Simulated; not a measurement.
# ScRu3: from a guess to a relaxed structure, part 2 of 3

The task: take a trial cell of ScRu3 to zero force and stress.

DFT PBE, scalar-relativistic, plane waves, PAW. Earlier steps stand in the parts before.

## 3. Rough relaxation on the coarse mesh

Input file input.yaml:

```yaml
crystal:
  lattice:
    - [3.59263173, 0.0, 0.0]
    - [-1.79631586, 3.11131034, 0.0]
    - [0.0, 0.0, 6.03575724]
  atoms:
    - { symbol: Sc, position: [0.0, 0.0, 0.5] }
    - { symbol: Ru, position: [0.33333333, 0.66666667, 0.5] }
    - { symbol: Ru, position: [0.66666667, 0.33333333, 0.5] }
    - { symbol: Ru, position: [0.0, 0.0, 0.0] }
basis:
  ecutwfc: 420
kpoints:
  mp_grid: { grid: [6, 6, 4] }
hamiltonian:
  xc: pbe
scf:
  occupations: { method: gaussian, width: 0.1 }
  lower_state_search: "off"
output:
  forces: true
  stress: true
  eigenvalues: true
relax:
  adjacent_minimum: "off"
  f_tol: 0.04
  max_steps: 70
  cell: { stress_tol: 0.4 }
```

On the command line:

```
dft run input.yaml --threads 1 --pin off --max-ram 2560MiB --backend cpu --events-out ev --progress --plain --runs-dir out
```

Standard output:

```text
Warning: RAYON_NUM_THREADS=1 ignored (pool sized by the plan → 1); use --threads N
Engine: dft, x86_64-unknown-linux-gnu
Pseudopotentials: kind: paw
Pseudopotential: Sc, paw, valence charge 11, recommended cutoff 420 eV (normal), Sc.paw
Pseudopotential: Ru, paw, valence charge 16, recommended cutoff 420 eV (normal), Ru.paw
Functional definition: PBE
  parameter kappa = 0.804
  parameter beta = 0.06672455060314922
  exchange = pbe_x(kappa = kappa, mu = beta*pi^2/3)
  correlation = pbe_c(beta = beta)
Crystal: 4 atoms, lattice volume = 67.466 Å³
Basis set: ecut = 420 eV, 1293 PW (Γ), exchange–correlation on 50×50×90 points (8 copies of the dense FFT grid, shifted against one another)
Bands: 36, of which v1, the nominal top of the filled ones, is band 30 counted from 1 (29 counted from 0)
Symmetry: 24 space group operations
Space group: P6/mmm (ITA 191), of the structure as read, at distance tolerance 4.1e-5 Å
k-points: 21 of 144
Non-local potential: Sc, projectors of the file, l = 0: 3, l = 1: 2, l = 2: 3, l = 3: 1
Non-local potential: Ru, projectors of the file, l = 0: 3, l = 1: 2, l = 2: 2, l = 3: 1
PAW form: soft (Blöchl's): semilocal exchange-correlation on the pseudo side does not see the compensation charge
PAW one-centre angular grid: Sc, 590 points (default); XC on 64 Gauss nodes
PAW one-centre angular grid: Ru, 590 points (default); XC on 64 Gauss nodes
Initial density: superposition of atomic densities (neutral atoms: chi_scale 0, normalization atom), corrected by the library's trained network
Initial wavefunctions: pseudopotential atomic-orbital guess
Functional: x = pbe(κ = 0.804, μ = 0.2195149727645171), c = pbe(β = 0.06672455060314922)
SCF iter   1: F=—  HF=-19750.804523 eV  |F-HF|=—  |Δ(HF+E_count)|=         —  Δρ=4.67e-2  dr2=3.29e0  ethr=1.77e-3  ⟨swp⟩=5.5  Hψ=2819  notcnv=0
preconditioner: auto → Kerker (q_TF=auto, 2.668 Å⁻¹)  [metal: Δε(μ)=0.022 eV  Ē_g=5.484 eV  σ=0.100 eV  W_gap=0.12  n_scr=22 (ndim 8)  ℏωp=23.5 eV  f_vac=0.000  D(μ)=10.83/eV (n_scr^D=160)]
SCF iter   2: F=—  HF=-19750.708320 eV  |F-HF|=—  |Δ(HF+E_count)|=   9.62e-2  Δρ=1.61e-2  dr2=5.06e-1  ethr=1.77e-3  ⟨swp⟩=1.2  Hψ=928  notcnv=0  defer=4
SCF iter   3: F=—  HF=-19750.677141 eV  |F-HF|=—  |Δ(HF+E_count)|=   3.12e-2  Δρ=4.18e-3  dr2=3.48e-2  ethr=8.57e-4  ⟨swp⟩=1.1  Hψ=745  notcnv=0  defer=14
SCF iter   4: F=—  HF=-19750.672751 eV  |F-HF|=—  |Δ(HF+E_count)|=   4.39e-3  Δρ=1.41e-3  dr2=1.92e-3  ethr=5.90e-5  ⟨swp⟩=1.7  Hψ=770  notcnv=0  defer=14
SCF iter   5: F=—  HF=-19750.672456 eV  |F-HF|=—  |Δ(HF+E_count)|=   2.95e-4  Δρ=6.13e-4  dr2=3.11e-4  ethr=3.26e-6  ⟨swp⟩=1.7  Hψ=894  notcnv=0  defer=14
SCF iter   6: F=—  HF=-19750.672413 eV  |F-HF|=—  |Δ(HF+E_count)|=   4.28e-5  Δρ=2.26e-4  dr2=4.33e-5  ethr=5.27e-7  ⟨swp⟩=2.0  Hψ=866  notcnv=0  defer=14
SCF iter   7: F=—  HF=-19750.672313 eV  |F-HF|=—  |Δ(HF+E_count)|=   1.00e-4  Δρ=5.68e-5  dr2=1.92e-6  ethr=7.34e-8  ⟨swp⟩=2.0  Hψ=1013  notcnv=0  defer=15
SCF iter   8: F=—  HF=-19750.672313 eV  |F-HF|=—  |Δ(HF+E_count)|=   3.57e-7  Δρ=1.61e-5  dr2=1.43e-7  ethr=3.26e-9  ⟨swp⟩=2.0  Hψ=1290  notcnv=0  defer=15
SCF iter   9: F=-19750.672313 eV  HF=-19750.672313 eV  |F-HF|=1.41e-9  |Δ(HF+E_count)|=   2.97e-8  Δρ=3.52e-6  dr2=4.44e-9  ethr=1.69e-10  ⟨swp⟩=6.4  Hψ=2675  notcnv=0
SCF 1 converged in 9 iterations: F = -19750.672313 eV  dr2 = 4.44e-9
relax step   1: F+E_penalty+E_count = -19750.67231317 eV  Δ(F+E_penalty+E_count) = +0.000e0 eV  max|allowed force component| = 1.388e-17 eV/Å  Δτ_max = 0.0000 Å  P = +106.692 GPa  Ω = 67.466 Å³  (9 SCF iters, dr2 threshold 1.00e-7 eV, accepted)
Crystal: 4 atoms, lattice volume = 73.684 Å³
Basis set: ecut = 420 eV, 1449 PW (Γ), exchange–correlation on 50×50×90 points (8 copies of the dense FFT grid, shifted against one another)
Initial density: handed on by an earlier stage of this run
Initial wavefunctions: those handed on with the density
SCF iter   1: F=—  HF=-19757.106238 eV  |F-HF|=—  |Δ(HF+E_count)|=         —  Δρ=8.93e-2  dr2=2.02e1  ethr=3.10e-3  ⟨swp⟩=8.1  Hψ=3233  notcnv=0
preconditioner: auto → Kerker (q_TF=auto, 2.629 Å⁻¹)  [metal: Δε(μ)=0.030 eV  Ē_g=4.885 eV  σ=0.100 eV  W_gap=0.17  n_scr=22 (ndim 8)  ℏωp=22.5 eV  f_vac=0.000  D(μ)=5.54/eV (n_scr^D=54)]
SCF iter   2: F=—  HF=-19756.464841 eV  |F-HF|=—  |Δ(HF+E_count)|=   6.41e-1  Δρ=2.10e-2  dr2=1.13e0  ethr=3.10e-3  ⟨swp⟩=2.0  Hψ=1022  notcnv=0  defer=20
SCF iter   3: F=—  HF=-19756.399243 eV  |F-HF|=—  |Δ(HF+E_count)|=   6.56e-2  Δρ=6.16e-3  dr2=3.79e-2  ethr=1.92e-3  ⟨swp⟩=2.0  Hψ=788  notcnv=0  defer=20
SCF iter   4: F=—  HF=-19756.392826 eV  |F-HF|=—  |Δ(HF+E_count)|=   6.42e-3  Δρ=2.54e-3  dr2=8.00e-3  ethr=6.42e-5  ⟨swp⟩=1.5  Hψ=913  notcnv=0  defer=16
SCF iter   5: F=—  HF=-19756.391444 eV  |F-HF|=—  |Δ(HF+E_count)|=   1.38e-3  Δρ=6.45e-4  dr2=3.09e-4  ethr=1.36e-5  ⟨swp⟩=2.0  Hψ=999  notcnv=0  defer=16
SCF iter   6: F=—  HF=-19756.391419 eV  |F-HF|=—  |Δ(HF+E_count)|=   2.52e-5  Δρ=3.56e-4  dr2=1.68e-4  ethr=5.24e-7  ⟨swp⟩=2.2  Hψ=1374  notcnv=0  defer=14
SCF iter   7: F=—  HF=-19756.391417 eV  |F-HF|=—  |Δ(HF+E_count)|=   1.79e-6  Δρ=7.96e-5  dr2=5.98e-6  ethr=2.85e-7  ⟨swp⟩=1.0  Hψ=742  notcnv=0  defer=14
SCF iter   8: F=—  HF=-19756.391418 eV  |F-HF|=—  |Δ(HF+E_count)|=   1.73e-7  Δρ=2.67e-5  dr2=7.38e-7  ethr=1.01e-8  ⟨swp⟩=2.0  Hψ=1255  notcnv=0  defer=14
SCF iter   9: F=-19756.391418 eV  HF=-19756.391418 eV  |F-HF|=5.73e-8  |Δ(HF+E_count)|=   4.29e-8  Δρ=8.80e-6  dr2=8.65e-8  ethr=6.78e-10  ⟨swp⟩=6.8  Hψ=2820  notcnv=0
SCF 2 converged in 9 iterations: F = -19756.391418 eV  dr2 = 8.65e-8
relax step   2: F+E_penalty+E_count = -19756.39141756 eV  Δ(F+E_penalty+E_count) = -5.719e0 eV  max|allowed force component| = 4.163e-17 eV/Å  Δτ_max = 0.0000 Å  P = +63.917 GPa  Ω = 73.684 Å³  energy of the carried Pulay correction = -3.256e-3 eV  (9 SCF iters, dr2 threshold 4.00e-7 eV, accepted)
Crystal: 4 atoms, lattice volume = 78.970 Å³
Basis set: ecut = 420 eV, 1555 PW (Γ), exchange–correlation on 50×50×90 points (8 copies of the dense FFT grid, shifted against one another)
SCF iter   1: F=—  HF=-19760.541481 eV  |F-HF|=—  |Δ(HF+E_count)|=         —  Δρ=6.40e-2  dr2=1.06e1  ethr=3.10e-3  ⟨swp⟩=7.5  Hψ=3010  notcnv=0
preconditioner: auto → Kerker (q_TF=auto, 2.599 Å⁻¹)  [metal: Δε(μ)=0.059 eV  Ē_g=4.315 eV  σ=0.100 eV  W_gap=0.32  n_scr=22 (ndim 8)  ℏωp=21.7 eV  f_vac=0.000  D(μ)=6.85/eV (n_scr^D=96)]
SCF iter   2: F=—  HF=-19760.255267 eV  |F-HF|=—  |Δ(HF+E_count)|=   2.86e-1  Δρ=2.03e-2  dr2=1.17e0  ethr=3.10e-3  ⟨swp⟩=1.9  Hψ=982  notcnv=0  defer=11
SCF iter   3: F=—  HF=-19760.203028 eV  |F-HF|=—  |Δ(HF+E_count)|=   5.22e-2  Δρ=5.37e-3  dr2=7.31e-2  ethr=1.98e-3  ⟨swp⟩=1.9  Hψ=796  notcnv=0  defer=12
SCF iter   4: F=—  HF=-19760.198093 eV  |F-HF|=—  |Δ(HF+E_count)|=   4.93e-3  Δρ=2.07e-3  dr2=3.20e-3  ethr=1.24e-4  ⟨swp⟩=1.0  Hψ=793  notcnv=0  defer=14
SCF iter   5: F=—  HF=-19760.197559 eV  |F-HF|=—  |Δ(HF+E_count)|=   5.34e-4  Δρ=5.54e-4  dr2=3.96e-4  ethr=5.42e-6  ⟨swp⟩=2.0  Hψ=1288  notcnv=0  defer=14
SCF iter   6: F=—  HF=-19760.197546 eV  |F-HF|=—  |Δ(HF+E_count)|=   1.25e-5  Δρ=4.57e-4  dr2=3.03e-4  ethr=6.70e-7  ⟨swp⟩=2.0  Hψ=1028  notcnv=0  defer=14
SCF iter   7: F=—  HF=-19760.197536 eV  |F-HF|=—  |Δ(HF+E_count)|=   1.04e-5  Δρ=2.15e-4  dr2=7.49e-5  ethr=5.13e-7  ⟨swp⟩=1.0  Hψ=742  notcnv=0  defer=14
SCF iter   8: F=—  HF=-19760.197533 eV  |F-HF|=—  |Δ(HF+E_count)|=   2.53e-6  Δρ=5.67e-5  dr2=5.06e-6  ethr=1.27e-7  ⟨swp⟩=1.0  Hψ=743  notcnv=0  defer=14
SCF iter   9: F=-19760.197533 eV  HF=-19760.197533 eV  |F-HF|=3.69e-8  |Δ(HF+E_count)|=   1.12e-7  Δρ=6.58e-6  dr2=5.50e-8  ethr=6.78e-10  ⟨swp⟩=5.6  Hψ=2742  notcnv=0
SCF 3 converged in 9 iterations: F = -19760.197533 eV  dr2 = 5.50e-8
relax step   3: F+E_penalty+E_count = -19760.19753331 eV  Δ(F+E_penalty+E_count) = -3.806e0 eV  max|allowed force component| = 7.864e-17 eV/Å  Δτ_max = 0.0000 Å  P = +35.667 GPa  Ω = 78.970 Å³  energy of the carried Pulay correction = -5.945e-3 eV  (9 SCF iters, dr2 threshold 4.00e-7 eV, accepted)
[... from here on, the SCF cycles and remarks between the steps are left out ...]
relax step   4: F+E_penalty+E_count = -19762.71468282 eV  Δ(F+E_penalty+E_count) = -2.517e0 eV  max|allowed force component| = 8.327e-17 eV/Å  Δτ_max = 0.0000 Å  P = +16.213 GPa  Ω = 82.603 Å³  energy of the carried Pulay correction = -7.903e-3 eV  (9 SCF iters, dr2 threshold 4.00e-7 eV, accepted)
relax step   5: F+E_penalty+E_count = -19764.00556902 eV  Δ(F+E_penalty+E_count) = -1.291e0 eV  max|allowed force component| = 1.758e-16 eV/Å  Δτ_max = 0.0000 Å  P = +5.736 GPa  Ω = 83.158 Å³  energy of the carried Pulay correction = -8.538e-3 eV  (7 SCF iters, dr2 threshold 4.00e-7 eV, accepted)
relax step   6: F+E_penalty+E_count = -19764.63538236 eV  Δ(F+E_penalty+E_count) = -6.298e-1 eV  max|allowed force component| = 1.110e-16 eV/Å  Δτ_max = 0.0000 Å  P = +1.377 GPa  Ω = 81.482 Å³  energy of the carried Pulay correction = -8.172e-3 eV  (7 SCF iters, dr2 threshold 4.00e-7 eV, accepted)
relax step   7: F+E_penalty+E_count = -19764.91504843 eV  Δ(F+E_penalty+E_count) = -2.797e-1 eV  max|allowed force component| = 5.551e-17 eV/Å  Δτ_max = 0.0000 Å  P = +0.724 GPa  Ω = 78.535 Å³  energy of the carried Pulay correction = -7.205e-3 eV  (8 SCF iters, dr2 threshold 4.00e-7 eV, accepted)
relax step   8: F+E_penalty+E_count = -19764.92791588 eV  Δ(F+E_penalty+E_count) = -1.287e-2 eV  max|allowed force component| = 5.551e-17 eV/Å  Δτ_max = 0.0000 Å  P = -0.422 GPa  Ω = 78.313 Å³  energy of the carried Pulay correction = -7.189e-3 eV  (6 SCF iters, dr2 threshold 4.00e-7 eV, accepted)
relax step   9: F+E_penalty+E_count = -19764.92833013 eV  Δ(F+E_penalty+E_count) = -4.142e-4 eV  max|allowed force component| = 1.110e-16 eV/Å  Δτ_max = 0.0000 Å  P = +0.009 GPa  Ω = 78.174 Å³  energy of the carried Pulay correction = -7.120e-3 eV  (6 SCF iters, dr2 threshold 4.00e-7 eV, accepted)
relax step  10: F+E_penalty+E_count = -19765.28233434 eV  Δ(F+E_penalty+E_count) = -3.540e-1 eV  max|allowed force component| = 6.939e-17 eV/Å  Δτ_max = 0.0000 Å  P = +6.423 GPa  Ω = 78.174 Å³  stress off target by 9.40e0 GPa  SCF on the basis re-selected at this cell (its energy is not comparable with the rows above)  (9 SCF iters)
relax step  11: F+E_penalty+E_count = -19765.37786592 eV  Δ(F+E_penalty+E_count) = -9.553e-2 eV  max|allowed force component| = 2.591e-16 eV/Å  Δτ_max = 0.0000 Å  P = +2.180 GPa  Ω = 80.553 Å³  energy of the carried Pulay correction = -8.939e-4 eV  (8 SCF iters, dr2 threshold 4.00e-7 eV, accepted)
relax step  12: F+E_penalty+E_count = -19765.39125218 eV  Δ(F+E_penalty+E_count) = -1.339e-2 eV  max|allowed force component| = 1.342e-16 eV/Å  Δτ_max = 0.0000 Å  P = -0.290 GPa  Ω = 82.211 Å³  energy of the carried Pulay correction = -1.666e-3 eV  (7 SCF iters, dr2 threshold 4.00e-7 eV, accepted)
relax step  13: F+E_penalty+E_count = -19765.39225633 eV  Δ(F+E_penalty+E_count) = -1.004e-3 eV  max|allowed force component| = 1.480e-16 eV/Å  Δτ_max = 0.0000 Å  P = -0.336 GPa  Ω = 82.211 Å³  stress off target by 4.05e-1 GPa  SCF on the basis re-selected at this cell (its energy is not comparable with the rows above)  (6 SCF iters)
relax step  14: F+E_penalty+E_count = -19765.39261310 eV  Δ(F+E_penalty+E_count) = -3.568e-4 eV  max|allowed force component| = 1.480e-16 eV/Å  Δτ_max = 0.0000 Å  P = +0.011 GPa  Ω = 81.933 Å³  energy of the carried Pulay correction = +7.581e-5 eV  (6 SCF iters, dr2 threshold 4.00e-7 eV, accepted)
iter 1 solved again at ethr=3.28e-7 eV; its pass at ethr=3.10e-3 eV (dr2=1.94e-4 eV) is discarded
SCF iter   1: F=—  HF=-19765.392510 eV  |F-HF|=—  |Δ(HF+E_count)|=         —  Δρ=1.15e-5  dr2=5.13e-8  ethr=3.28e-7  ⟨swp⟩=3.6  Hψ=4462  notcnv=0
eigensolver tolerance schedule: the retry pair's looser diagonalisation over-reported the residual by 3780.04 of it (diagonalisation noise at 0.67 of the residual, at the tolerance the schedule requests for it); recorded, not acted on — ethr = c·dr2/N_el stays at c = 1.0e-1
preconditioner: auto → Kerker (q_TF=auto, 2.583 Å⁻¹)  [metal: Δε(μ)=0.046 eV  Ē_g=3.602 eV  σ=0.100 eV  W_gap=0.25  n_scr=20 (ndim 8)  ℏωp=21.3 eV  f_vac=0.005  D(μ)=7.57/eV (n_scr^D=84)]
SCF iter   2: F=—  HF=-19765.392529 eV  |F-HF|=—  |Δ(HF+E_count)|=   1.90e-5  Δρ=6.41e-6  dr2=2.89e-8  ethr=8.69e-11  ⟨swp⟩=3.0  Hψ=1815  notcnv=0
SCF iter   3: F=—  HF=-19765.392529 eV  |F-HF|=—  |Δ(HF+E_count)|=   2.55e-9  Δρ=2.78e-6  dr2=6.78e-9  ethr=4.90e-11  ⟨swp⟩=1.0  Hψ=756  notcnv=0
SCF iter   4: F=—  HF=-19765.392529 eV  |F-HF|=—  |Δ(HF+E_count)|=   1.58e-9  Δρ=1.22e-6  dr2=2.62e-9  ethr=1.15e-11  ⟨swp⟩=1.2  Hψ=762  notcnv=0
iter 5 did not close the SCF: its close was put off for the readings that it lacked (scf_convergence_deferred on its scf_iter line)
SCF iter   5: F=-19765.392529 eV  HF=-19765.392529 eV  |F-HF|=1.27e-10  |Δ(HF+E_count)|=  1.96e-10  Δρ=4.91e-7  dr2=3.46e-10  ethr=4.45e-12  ⟨swp⟩=1.2  Hψ=771  notcnv=0
SCF iter   6: F=-19765.392529 eV  HF=-19765.392529 eV  |F-HF|=2.55e-11  |Δ(HF+E_count)|=  3.64e-12  Δρ=1.75e-7  dr2=3.47e-11  ethr=1.00e-12  ⟨swp⟩=2.1  Hψ=2296  notcnv=0
SCF 15 converged in 6 iterations: F = -19765.392529 eV  dr2 = 3.47e-11
relax step  15: F+E_penalty+E_count = -19765.39252876 eV  Δ(F+E_penalty+E_count) = +8.434e-5 eV  max|allowed force component| = 1.619e-16 eV/Å  Δτ_max = 0.0000 Å  P = +0.012 GPa  Ω = 81.933 Å³  stress off target by 6.63e-2 GPa  SCF on the basis re-selected at this cell (its energy is not comparable with the rows above)  (6 SCF iters)
basis re-selected at this cell: Δ(F+E_penalty+E_count) = +8.434e-5 eV, ΔP = +0.002 GPa vs the last step (what re-selecting the basis moved, of the pressure what is left beyond the Pulay correction that the steps carried, after the strain that the cell walked since its last selection, with what the two solves' SCF thresholds leave and, on support functions, any second-order correction that the steps lacked; it is no measure of the basis error at this ecutwfc). This SCF's stress stands 6.63e-2 GPa from its target on what of the cell is left free (relax.cell.stress_tol is 4.00e-1 GPa) and its largest allowed force component is 1.62e-16 eV/Å (relax.f_tol is 4.00e-2 eV/Å): within both
SCF converged after 6 iterations
Free energy (F): -19765.392529 eV
Harris-Foulkes:  -19765.392529 eV  (|F-HF|=2.55e-11)
Internal energy: -19765.354657 eV  (E = F + TS)
E sigma→0 (E₀):  -19765.373593 eV
Entropy (-TS):   -0.037872 eV (-9.468 meV/atom)
Fermi energy:    12.854727 eV
--- Per-component energies (eV) ---
  E_band       = -740.717211
  E_kinetic    = 1812.734251
  E_local      = -6942.163938  (includes V_loc(G=0)·N_el)
  E_nonlocal   = 1126.776845
  E_hartree    = 2446.516983
  E_xc         = -671.026655
  E_vxc        = -839.887753  (∫ρ·V_xc dr)
  E_paw        = -11344.378159  (= ΣΔE_a)
  E_vpaw       = -791.210127  (= ΣTr[D̂ρ^β])
  E_aug_tail   = -0.000542  (compensation charges beyond the density's cutoff)
  E_ewald      = -6193.813443
  E_smearing   = -0.037872  (= −TS)
  E_closure    = -0.000000  (closes the sum)
  Σ components = -19765.392529   (vs F -19765.392529, Δ=0.00e0)
--- Forces (eV/Å), atoms counted from 1 ---
  atom   1  Sc     0.00000000     0.00000000     0.00000000
  atom   2  Ru     0.00000000     0.00000000     0.00000000
  atom   3  Ru    -0.00000000    -0.00000000     0.00000000
  atom   4  Ru     0.00000000     0.00000000     0.00000000
  max |Σ_I F_I| component: 1.85e-17 eV/Å
--- Stress (GPa, compression-positive) ---
       -0.014599      -0.000000       0.000000
       -0.000000      -0.014599       0.000000
        0.000000       0.000000       0.066311
  P = ⅓ Tr σ = 0.0124 GPa (0.124 kbar)
--- Band table (eV; the first three rows and the last of 21) ---
  k-point 0: bands = ["-59.5313", "-59.3997", "-58.7674", "-35.0027", "-29.7858", "-29.7858", "-29.4744", "-29.3517", "-29.2936", "-29.2936", "-28.9383", "-28.8116", "-28.8116", "-13.8147", "-13.8147", "-13.6955", "7.6004", "9.7889", "10.4057", "10.4057", "10.5683", "10.7602", "10.7602", "10.9056", "10.9056", "11.1209", "11.1209", "12.0791", "12.0791", "12.7542", "13.3978", "13.3978", "15.0160", "15.0160", "15.1812", "16.3687"]
  k-point 1: bands = ["-59.5313", "-59.3997", "-58.7673", "-35.0232", "-29.7858", "-29.7858", "-29.4736", "-29.3518", "-29.2933", "-29.2933", "-28.8866", "-28.8117", "-28.8117", "-13.8182", "-13.8182", "-13.8055", "7.8660", "10.0594", "10.4984", "10.4984", "10.5833", "10.5833", "10.9671", "10.9671", "11.2856", "11.3349", "11.3349", "12.4433", "12.4433", "12.8798", "13.1608", "13.1608", "13.2934", "14.8333", "14.8333", "17.0313"]
  k-point 2: bands = ["-59.5313", "-59.3997", "-58.7671", "-35.0435", "-29.7858", "-29.7858", "-29.4730", "-29.3520", "-29.2930", "-29.2930", "-28.8347", "-28.8119", "-28.8119", "-13.9146", "-13.8218", "-13.8218", "8.1385", "10.3320", "10.3320", "10.6856", "10.6962", "10.6962", "10.9812", "10.9812", "11.5442", "11.8938", "11.8938", "12.6363", "12.6363", "12.6422", "12.8041", "12.8041", "13.0135", "14.6058", "14.6058", "16.2760"]
  k-point 20: bands = ["-59.4657", "-59.4657", "-58.7671", "-35.0615", "-29.8237", "-29.5423", "-29.5423", "-29.4130", "-29.4130", "-29.2179", "-28.8343", "-28.8122", "-28.8122", "-13.9178", "-13.8216", "-13.8216", "8.8138", "9.2528", "9.2528", "9.7480", "10.5294", "10.5294", "11.2269", "11.2269", "12.2531", "12.2531", "12.4940", "12.4940", "12.5830", "13.2862", "14.2270", "14.2364", "15.2919", "15.2919", "15.4291", "15.4291"]
--- Relaxed structure (12 steps of the walk, 12 accepted, 3 SCFs on fresh bases) ---
  F+E_penalty+E_count = -19765.39252876 eV   max|allowed force component| = 1.619e-16 eV/Å   (the final SCF, on the basis selected at the relaxed cell)
  cell:  # Å, volume = 81.9335 Å³
    - [4.499948250648618, -3.6157982251787067e-9, 0.0]
    - [-2.2499741221929357, 3.8970695025849467, 0.0]
    - [0.0, 0.0, 4.672137125152359]
  atoms:
    - { symbol: Sc, position: [3.2407232082823812e-34, 1.3077376858817663e-34, 0.49999999999999994] }
    - { symbol: Ru, position: [0.3333333333333333, 0.6666666666666666, 0.49999999999999994] }
    - { symbol: Ru, position: [0.6666666666666666, 0.3333333333333332, 0.49999999999999994] }
    - { symbol: Ru, position: [-7.5812226894801504e-34, -5.347821041604108e-35, 0.0] }
```

Wall time 96 s (1 thread of Intel Xeon at 2.50GHz (Skylake/Cascade Lake), shared host); peak memory 0.41 GiB.

Step by step:

```
step  energy from step 1 (eV/cell)  largest force component (eV/Å)  pressure (GPa)  volume (Å³)
   1                        0.0000                          0.0000          106.69        67.47
   2                       -5.7191                          0.0000           63.92        73.68
   3                       -9.5252                          0.0000           35.67        78.97
   4                      -12.0424                          0.0000           16.21        82.60
   5                      -13.3333                          0.0000            5.74        83.16
   6                      -13.9631                          0.0000            1.38        81.48
   7                      -14.2427                          0.0000            0.72        78.54
   8                      -14.2556                          0.0000           -0.42        78.31
   9                      -14.2560                          0.0000            0.01        78.17
  10                      -14.6100                          0.0000            6.42        78.17
  11                      -14.7056                          0.0000            2.18        80.55
  12                      -14.7189                          0.0000           -0.29        82.21
  13                      -14.7199                          0.0000           -0.34        82.21
  14                      -14.7203                          0.0000            0.01        81.93
  15                      -14.7202                          0.0000            0.01        81.93
```

Step 1 is the start. Steps 10, 13, 15 each repeat the geometry before them on a plane-wave basis chosen anew, so the energy can jump there without any move.

|  | before | after | change |
| --- | --- | --- | --- |
| a (Å) | 3.593 | 4.500 | +25.3 % |
| b (Å) | 3.593 | 4.500 | +25.3 % |
| c (Å) | 6.036 | 4.672 | -22.6 % |
| volume (Å³/atom) | 16.87 | 20.48 | +21.4 % |
| shortest distance (Å) | 2.074 | 2.336 | +12.6 % |
| space group (0.01 Å) | P6/mmm | P6/mmm | same |

Forces and stress were held to the start's 24 operations: a distortion of lower symmetry was not tested.

[end of part 2 of 3]
